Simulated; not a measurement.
# Si2As: one candidate of a structure search, part 2 of 2

Where does this trial cell of Si2As go when cell and atoms are let free?

DFT PBE, scalar-relativistic, plane waves, PAW. Earlier steps stand in the parts before.

### Step 4. Another rough relaxation

The end of the coarse run is made exact in the group found at a tolerance of 0.06 Å and reduced to its primitive cell.

File input.yaml:

```yaml
crystal:
  lattice:
    - [4.1141217392, 0.0, 0.0]
    - [-2.0570608696, 3.5629339404, 0.0]
    - [0.0, 0.0, 3.514087318]
  atoms:
    - { symbol: Si, position: [0.3333333333, 0.6666666667, 0.5] }
    - { symbol: Si, position: [0.6666666667, 0.3333333333, 0.5] }
    - { symbol: As, position: [0.0, 0.0, 0.0] }
basis:
  ecutwfc: 420
kpoints:
  mp_grid: { grid: [6, 6, 6] }
hamiltonian:
  xc: pbe
scf:
  occupations: { method: gaussian, width: 0.1 }
  lower_state_search: "off"
output:
  forces: true
  stress: true
  eigenvalues: true
relax:
  adjacent_minimum: "off"
  f_tol: 0.04
  max_steps: 70
  cell: { stress_tol: 0.4 }
```

The run is started by

```bash
> dft run input.yaml --threads 1 --pin off --max-ram 2560MiB --backend cpu --events-out ev --progress --plain --runs-dir out
```

Log, cut to the lines that bear on the results:

```text
Warning: RAYON_NUM_THREADS=1 ignored (pool sized by the plan → 1); use --threads N
[...]
Pseudopotentials: kind: paw
Pseudopotential: Si, paw, valence charge 4, recommended cutoff 420 eV (normal), Si.paw
Pseudopotential: As, paw, valence charge 15, recommended cutoff 420 eV (normal), As.paw
Functional definition: PBE
[...]
Crystal: 3 atoms, lattice volume = 51.511 Å³
Basis set: ecut = 420 eV, 983 PW (Γ), exchange–correlation on 60×60×48 points (8 copies of the dense FFT grid, shifted against one another)
Bands: 16, of which v1, the nominal top of the filled ones, is band 12 counted from 1 (11 counted from 0)
Symmetry: 24 space group operations
Space group: P6/mmm (ITA 191), of the structure as read, at distance tolerance 3.7e-5 Å
k-points: 28 of 216
[...]
SCF iter   1: F=—  HF=-6126.192067 eV  |F-HF|=—  |Δ(HF+E_count)|=         —  Δρ=3.56e-3  dr2=1.16e-2  ethr=1.77e-3  ⟨swp⟩=5.4  Hψ=2407  notcnv=0
[...]
       -0.000000      -0.000000       0.219050
  P = ⅓ Tr σ = 0.1737 GPa (1.737 kbar)
--- Band table (eV; the first three rows and the last of 28) ---
  k-point 0: bands = ["-25.5420", "-25.5420", "-25.5205", "-25.5205", "-25.5158", "-3.8786", "4.1089", "7.4624", "7.4624", "7.5635", "7.5635", "7.8112", "8.7709", "12.7107", "15.7721", "17.1703"]
[...]
--- Relaxed structure (3 steps of the walk, 3 accepted, 1 SCFs on fresh bases) ---
  F+E_penalty+E_count = -6126.19219754 eV   max|allowed force component| = 1.850e-17 eV/Å   (the final SCF, on the basis selected at the relaxed cell)
  cell:  # Å, volume = 51.2254 Å³
    - [4.1244815714326535, 0.0, 2.8393823278792905e-34]
    - [-2.0622407857163267, 3.5719058183014396, -5.280919776190948e-19]
    - [4.850530957456193e-34, -5.208520147522334e-19, 3.4770899342478265]
  atoms:
    - { symbol: Si, position: [0.33333333333333326, 0.6666666666666665, 0.49999999999999994] }
    - { symbol: Si, position: [0.6666666666666666, 0.33333333333333326, 0.49999999999999994] }
    - { symbol: As, position: [2.6586467922428624e-34, 1.1561679861963914e-34, -2.3182538441796384e-69] }
```

It took 3.4 s on 1 thread of Intel Xeon 6975P-C (Granite Rapids), shared host; peak memory 0.38 GiB.

The steps of the relaxation:

```
step  E - E(step 1) (eV/cell)  largest force component (eV/Å)  pressure (GPa)  volume (Å³)
   1                   0.0000                          0.0000            0.08        51.51
   2                  -0.0006                          0.0000            0.56        50.87
   3                  -0.0025                          0.0000            0.17        51.23
   4                  -0.0024                          0.0000            0.17        51.23
```

Step 1 is the start. Step 4 repeats the geometry before it on a plane-wave basis chosen anew for that cell, so its energy need not be comparable with the rows above.

|  | before | after | change |
| --- | --- | --- | --- |
| a (Å) | 4.114 | 4.124 | +0.3 % |
| b (Å) | 4.114 | 4.124 | +0.3 % |
| c (Å) | 3.514 | 3.477 | -1.1 % |
| volume (Å³/atom) | 17.17 | 17.08 | -0.6 % |
| shortest distance (Å) | 2.375 | 2.381 | +0.3 % |
| space group (0.01 Å) | P6/mmm | P6/mmm | same |

Forces and stress were held to the start's 24 operations: a distortion of lower symmetry was not tested.

### Step 5. Full relaxation

The end of the coarse run is made exact in the group found at a tolerance of 0.06 Å and reduced to its primitive cell.

File input.yaml:

```yaml
crystal:
  lattice:
    - [4.1244815714, 0.0, 0.0]
    - [-2.0622407857, 3.5719058183, 0.0]
    - [0.0, 0.0, 3.4770899342]
  atoms:
    - { symbol: Si, position: [0.3333333333, 0.6666666667, 0.5] }
    - { symbol: Si, position: [0.6666666667, 0.3333333333, 0.5] }
    - { symbol: As, position: [0.0, 0.0, 0.0] }
basis:
  ecutwfc: 420
kpoints:
  mp_grid: { grid: [12, 12, 14] }
hamiltonian:
  xc: pbe
scf:
  occupations: { method: gaussian, width: 0.1 }
output:
  forces: true
  stress: true
  eigenvalues: true
  write_density: true
  write_potential: true
  elf: true
  volumetric_format: npy
relax:
  adjacent_minimum: "off"
  f_tol: 0.01
  max_steps: 80
  cell: { stress_tol: 0.05 }
```

The run is started by

```bash
> dft run input.yaml --threads 1 --pin off --max-ram 2560MiB --backend cpu --events-out ev --progress --plain --runs-dir out
```

Log, cut to the lines that bear on the results:

```text
Warning: RAYON_NUM_THREADS=1 ignored (pool sized by the plan → 1); use --threads N
[...]
[... 4 set-up lines as earlier in the session ...]
[...]
Crystal: 3 atoms, lattice volume = 51.225 Å³
Basis set: ecut = 420 eV, 983 PW (Γ), exchange–correlation on 60×60×48 points (8 copies of the dense FFT grid, shifted against one another)
Bands: 16, of which v1, the nominal top of the filled ones, is band 12 counted from 1 (11 counted from 0)
[... 2 set-up lines as earlier in the session ...]
k-points: 152 of 2016
[...]
SCF iter   1: F=—  HF=-6126.204273 eV  |F-HF|=—  |Δ(HF+E_count)|=         —  Δρ=3.03e-3  dr2=6.47e-3  ethr=1.77e-3  ⟨swp⟩=5.4  Hψ=13229  notcnv=0
[...]
        0.000000      -0.000000       0.009788
  P = ⅓ Tr σ = 0.0091 GPa (0.091 kbar)
--- Band table (eV; the first three rows and the last of 152) ---
  k-point 0: bands = ["-25.7081", "-25.7081", "-25.6908", "-25.6908", "-25.6873", "-3.9387", "3.9275", "7.3798", "7.3798", "7.4789", "7.4789", "7.6405", "8.6648", "12.5919", "15.5490", "16.9713"]
[...]
--- Relaxed structure (3 steps of the walk, 3 accepted, 1 SCFs on fresh bases) ---
  F+E_penalty+E_count = -6126.20450182 eV   max|allowed force component| = 2.467e-17 eV/Å   (the final SCF, on the basis selected at the relaxed cell)
  cell:  # Å, volume = 51.7032 Å³
    - [4.130973920482715, 4.562891503515787e-33, -1.4259035948486834e-34]
    - [-2.0654869602413575, 3.577528357509029, -1.1393513073054293e-34]
    - [-1.2020892689032918e-34, -1.8031339033549379e-34, 3.498499290820054]
  atoms:
    - { symbol: Si, position: [0.33333333333333326, 0.6666666666666665, 0.5] }
    - { symbol: Si, position: [0.6666666666666665, 0.33333333333333326, 0.5] }
    - { symbol: As, position: [7.448459588146517e-35, -9.585570367392363e-35, -2.2520564453922627e-85] }
```

Run time: 15 s. Hardware: 1 thread of Intel Xeon 6975P-C (Granite Rapids), shared host; peak memory 0.46 GiB.

Step by step:

| step | energy from step 1 (eV/cell) | largest force component (eV/Å) | pressure (GPa) | volume (Å³) |
| --- | --- | --- | --- | --- |
| 1 | 0.0000 | 0.0000 | 0.68 | 51.23 |
| 2 | -0.0008 | 0.0000 | -0.12 | 51.84 |
| 3 | -0.0010 | 0.0000 | 0.01 | 51.70 |
| 4 | -0.0011 | 0.0000 | 0.01 | 51.70 |

Step 1 is the start. Step 4 repeats the geometry before it on a plane-wave basis chosen anew for that cell, so its energy need not be comparable with the rows above.

|  | before | after | change |
| --- | --- | --- | --- |
| a (Å) | 4.124 | 4.131 | +0.2 % |
| b (Å) | 4.124 | 4.131 | +0.2 % |
| c (Å) | 3.477 | 3.498 | +0.6 % |
| volume (Å³/atom) | 17.08 | 17.23 | +0.9 % |
| shortest distance (Å) | 2.381 | 2.385 | +0.2 % |
| space group (0.01 Å) | P6/mmm | P6/mmm | same |

The run keeps the 24 symmetry operations of the start, so it could not have lowered the symmetry.

Density in a lattice plane of the grid's cell (edges 4.13 and 4.13 Å, at 0.500 of the third edge), which holds Si.

Ten even steps from '0' (0.06 e/Å³) to '9' (0.51 e/Å³):
```
111112345799987542211111
111123457899986532111111
111234577888876432111111
112345666556666432211111
223566542224566532221112
345676310024676543322223
567875200136787654444444
789975211368987766555566
999975334799998877667788
999876567899999876567899
988776677889999743357999
766555566778986311257998
544444445678763100257876
332222334567642001367654
221112223566542224566532
111111223466665566654321
111111123467888877543211
111111123568999875432111
111111224578999754321111
111111234689998643211111
```
Columns run along the first of these edges and rows up along the second, over one cell in 24 and 20 even steps from the bottom left corner. Atoms in the plane (fractional): Si at (0.33, 0.67), Si at (0.67, 0.33).

ELF in the same plane.

Values, 12 rows by 12 columns:
```
0.12 0.12 0.19 0.42 0.72 0.85 0.85 0.72 0.42 0.19 0.12 0.12
0.13 0.19 0.37 0.56 0.62 0.65 0.64 0.58 0.38 0.19 0.13 0.12
0.25 0.42 0.56 0.42 0.40 0.37 0.43 0.57 0.42 0.25 0.19 0.19
0.56 0.72 0.62 0.40 0.71 0.40 0.62 0.72 0.56 0.42 0.38 0.42
0.81 0.85 0.65 0.37 0.40 0.66 0.84 0.81 0.72 0.57 0.58 0.72
0.87 0.85 0.64 0.43 0.62 0.84 0.88 0.84 0.62 0.43 0.64 0.85
0.81 0.72 0.58 0.57 0.72 0.81 0.84 0.66 0.40 0.37 0.65 0.85
0.56 0.42 0.38 0.42 0.56 0.72 0.62 0.40 0.71 0.40 0.62 0.72
0.25 0.19 0.19 0.25 0.42 0.57 0.43 0.37 0.40 0.42 0.56 0.42
0.13 0.12 0.13 0.19 0.38 0.58 0.64 0.65 0.62 0.56 0.37 0.19
0.12 0.12 0.12 0.19 0.42 0.72 0.85 0.85 0.72 0.42 0.19 0.12
0.13 0.12 0.13 0.25 0.56 0.81 0.87 0.81 0.56 0.25 0.13 0.12
```
Columns run along the first of these edges and rows up along the second, over one cell in 12 and 12 even steps from the bottom left corner. Atoms in the plane (fractional): Si at (0.33, 0.67), Si at (0.67, 0.33).

Both are smooth fields of the valence electrons: close to the nuclei they are not physical.

Maxima of ELF outside the ion cores: 0.88 on the Si–Si line, 1.0 Å from Si; 0.65 in the shell around As, 0.8 Å from As.

### Step 6. Changed: xc revpbe, occupations.method tetrahedron, ecutwfc left out, width left out

File input.yaml:

```yaml
crystal:
  lattice:
    - [4.1309739205, 0.0, 0.0]
    - [-2.0654869602, 3.5775283575, 0.0]
    - [0.0, 0.0, 3.4984992908]
  atoms:
    - { symbol: Si, position: [0.3333333333, 0.6666666667, 0.5] }
    - { symbol: Si, position: [0.6666666667, 0.3333333333, 0.5] }
    - { symbol: As, position: [0.0, 0.0, 0.0] }
kpoints:
  mp_grid: { grid: [12, 12, 14] }
hamiltonian:
  xc: revpbe
scf:
  occupations: { method: tetrahedron }
output:
  forces: true
  eigenvalues: true
  stress: true
```

The run is started by

```bash
> dft run input.yaml --threads 1 --pin off --max-ram 2560MiB --backend cpu --events-out ev --progress --plain --runs-dir out
```

Log, cut to the lines that bear on the results:

```text
Warning: output.forces, output.stress, relax.cell or npt_langevin: where a Kohn–Sham band that disperses or a degenerate level is filled in part under the method tetrahedron, the forces or the stress that this run publishes need not agree with its energy (scf.occupations.method in the [...]
Warning: RAYON_NUM_THREADS=1 ignored (pool sized by the plan → 1); use --threads N
[...]
[... 3 set-up lines as earlier in the session ...]
Functional definition: revPBE
[...]
Crystal: 3 atoms, lattice volume = 51.703 Å³
Basis set: ecut = 420 eV, 1007 PW (Γ), exchange–correlation on 60×60×48 points (8 copies of the dense FFT grid, shifted against one another)
Bands: 16, of which v1, the nominal top of the filled ones, is band 12 counted from 1 (11 counted from 0)
[... 2 set-up lines as earlier in the session ...]
[...]
SCF converged after 7 iterations
Stability not checked: this state was not tested for a lower state beside it, because cold or Methfessel-Paxton smearing, or corrected tetrahedra, fill the levels in a way that the test cannot read (fill_not_monotonic; see scf.lower_state_search)
Free energy (F): -6134.735319 eV
[...]
E sigma→0 (E₀):  -6134.735319 eV
Entropy (-TS):   -0.000009 eV (-0.003 meV/atom)
Fermi energy:    10.225006 eV
[...]
--- Forces (eV/Å), atoms counted from 1 ---
  atom   1  Si    -0.00000000    -0.00000000     0.00000000
  atom   2  Si     0.00000000     0.00000000     0.00000000
  atom   3  As     0.00000000    -0.00000000     0.00000000
[...]
--- Stress (GPa, compression-positive) ---
        0.720456       0.000000       0.000000
        0.000000       0.720456       0.000000
        0.000000       0.000000       1.198907
  P = ⅓ Tr σ = 0.8799 GPa (8.799 kbar)
--- Band table (eV; the first three rows and the last of 152) ---
  k-point 0: bands = ["-25.6250", "-25.6250", "-25.6094", "-25.6094", "-25.6068", "-3.8658", "4.0417", "7.4298", "7.4298", "7.5463", "7.5463", "7.7040", "8.7669", "12.6440", "15.6516", "17.0714"]
[...]
```

Run time: 3.4 s. Hardware: 1 thread of Intel Xeon 6975P-C (Granite Rapids), shared host; peak memory 0.42 GiB.

| run | ending | energy change | pressure (GPa) | gap (eV) | force (eV/Å) | cycles | time |
| --- | --- | --- | --- | --- | --- | --- | --- |
| step 5 | converged | - | 0.0 | 0.00 | 0.00 | - | 15 s |
| variant | converged | not comparable | 0.9 | 0.00 | 0.00 | 7 | 3.4 s |

Total energies don't compare across a change of functional; the pressure goes from 0.0 to 0.9 GPa. The smearing changed too.

### Step 7. Summary of results

The summary covers parts 1 to 2. Changes of volume or cell count from the first structure of part 1.

```
                              quantity                                                                       value
symmetry at the end (tolerance 0.05 Å)                                                space group P6/mmm (No. 191)
                     conventional cell  a = 4.131 Å, b = 4.131 Å, c = 3.498 Å, α = 90.00°, β = 90.00°, γ = 120.00°
                                volume                                                               17.23 Å³/atom
              energy over the elements                                                               +0.52 eV/atom
                       gap on the mesh                                                                none (metal)
```

What this shows: The space group P6/mmm (No. 191) is kept, and the volume per atom shrinks by 20.3 % from the first guess. With a positive formation energy it can't be a ground state. No finished test with a distortion of lower symmetry is shown, so the end may be a saddle point.
